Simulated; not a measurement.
# CoRe2: one candidate structure

Where does CoRe2 go from the start given, cadmium chloride type (R-3m, No. 166)?

Computed with an electronic-structure code (DFT PBE, scalar-relativistic, plane waves, PAW, unless a step's input says otherwise).

## Step 1: Starting point

Symmetry: R-3m, No. 166, trigonal system. Conventional cell: a = 3.129 Å, b = 3.129 Å, c = 14.178 Å, α = 90.00°, β = 90.00°, γ = 120.00°. Around Co (site symmetry -3m) lie 6 Re at 2.16 Å. Around Re (site symmetry 3m) lie 3 Co at 2.16 Å.

Structure file:

```
Co Re
1.0
     1.56473    0.90340    4.72589
    -1.56473    0.90340    4.72589
     0.00000   -1.80679    4.72589
Co Re
1 2
Cartesian
  0.0000 0.0000 0.0000
  0.0000 0.0000 10.6332
  0.0000 0.0000 3.5444
```

## Step 2: Probe: one point at the start

Contents of input.yaml:

```yaml
crystal:
  lattice:
    - [1.5647303086, 0.9033974649, 4.7258858101]
    - [-1.5647303086, 0.9033974649, 4.7258858101]
    - [0.0, -1.8067949297, 4.7258858101]
  atoms:
    - { symbol: Co, position: [0.0, 0.0, 0.0], spin: 3.0 }
    - { symbol: Re, position: [0.75, 0.75, 0.75] }
    - { symbol: Re, position: [0.25, 0.25, 0.25] }
basis:
  ecutwfc: 420
kpoints:
  mp_grid: { grid: [6, 6, 6] }
hamiltonian:
  xc: pbe
scf:
  occupations: { method: gaussian, width: 0.1 }
  lower_state_search: "off"
output:
  forces: true
  stress: true
  eigenvalues: true
  populations: true
magnetization:
  spin_polarized: true
```

Started as:

```
$ dft run input.yaml --threads 1 --pin off --max-ram 2560MiB --backend cpu --events-out ev --progress --plain --runs-dir out
```

Output, shortened:

```text
[...]
SCF converged after 20 iterations
Magnetization: 0.0001 μB (23.5001 up, 23.4999 down)
Absolute magnetization: 0.0001 μB (∫|ρ↑−ρ↓|, with the PAW one-centre terms)
Spin contamination: 0.0000 ħ² per cell (⟨S²⟩ above its minimum at these occupations)
Per-site moments (μB) at R_I (Å): [(8.481920411482032e-5, 0.8905016820408146), (1.4753358397772149e-5, 0.8905016820408148), (1.4753358397742027e-5, 0.8905016820408146)]
Free energy (F): -26856.818743 eV
[...]
E sigma→0 (E₀):  -26856.807929 eV
Entropy (-TS):   -0.021628 eV (-7.209 meV/atom)
Fermi energy:    23.284379 eV
[...]
--- Forces (eV/Å), atoms counted from 1 ---
  atom   1  Co     0.00000000     0.00000000    -0.00000000
  atom   2  Re     0.00000000     0.00000000     8.38133817
  atom   3  Re     0.00000000    -0.00000000    -8.38133817
[...]
--- Stress (GPa, compression-positive) ---
       64.685355       0.000000       0.000000
        0.000000      64.685355      -0.000000
        0.000000      -0.000000      53.981678
  P = ⅓ Tr σ = 61.1175 GPa (611.175 kbar)
--- Band table (eV; the first three rows and the last of 64) ---
[...]
--- Löwdin populations: 3 sites ---
  site symbol       q [e]    m [muB]
     0     Co     16.7289     0.0001
     1     Re     14.9013     0.0000
     2     Re     14.9013     0.0000
  spilling = 0.009966 (of n_electrons = 47.000000)
```

Run time: 4.9 s. Hardware: 1 thread of Intel Xeon 6975P-C (Granite Rapids), shared host; peak memory 0.41 GiB.

Per atom:

```
atom  Löwdin electrons
 Co1             16.73
 Re2             14.90
 Re3             14.90
```

The Löwdin counts miss 0.47 of the 47 electrons, which the atomic orbitals do not span, so they are no charges.

The probe gives pressure 61.1 GPa, largest force 8.38 eV/Å, gap on this mesh none (metal). Stress or forces are large, so a loose relaxation on a coarse mesh comes first.

(Part 1 of 3 ends here.)
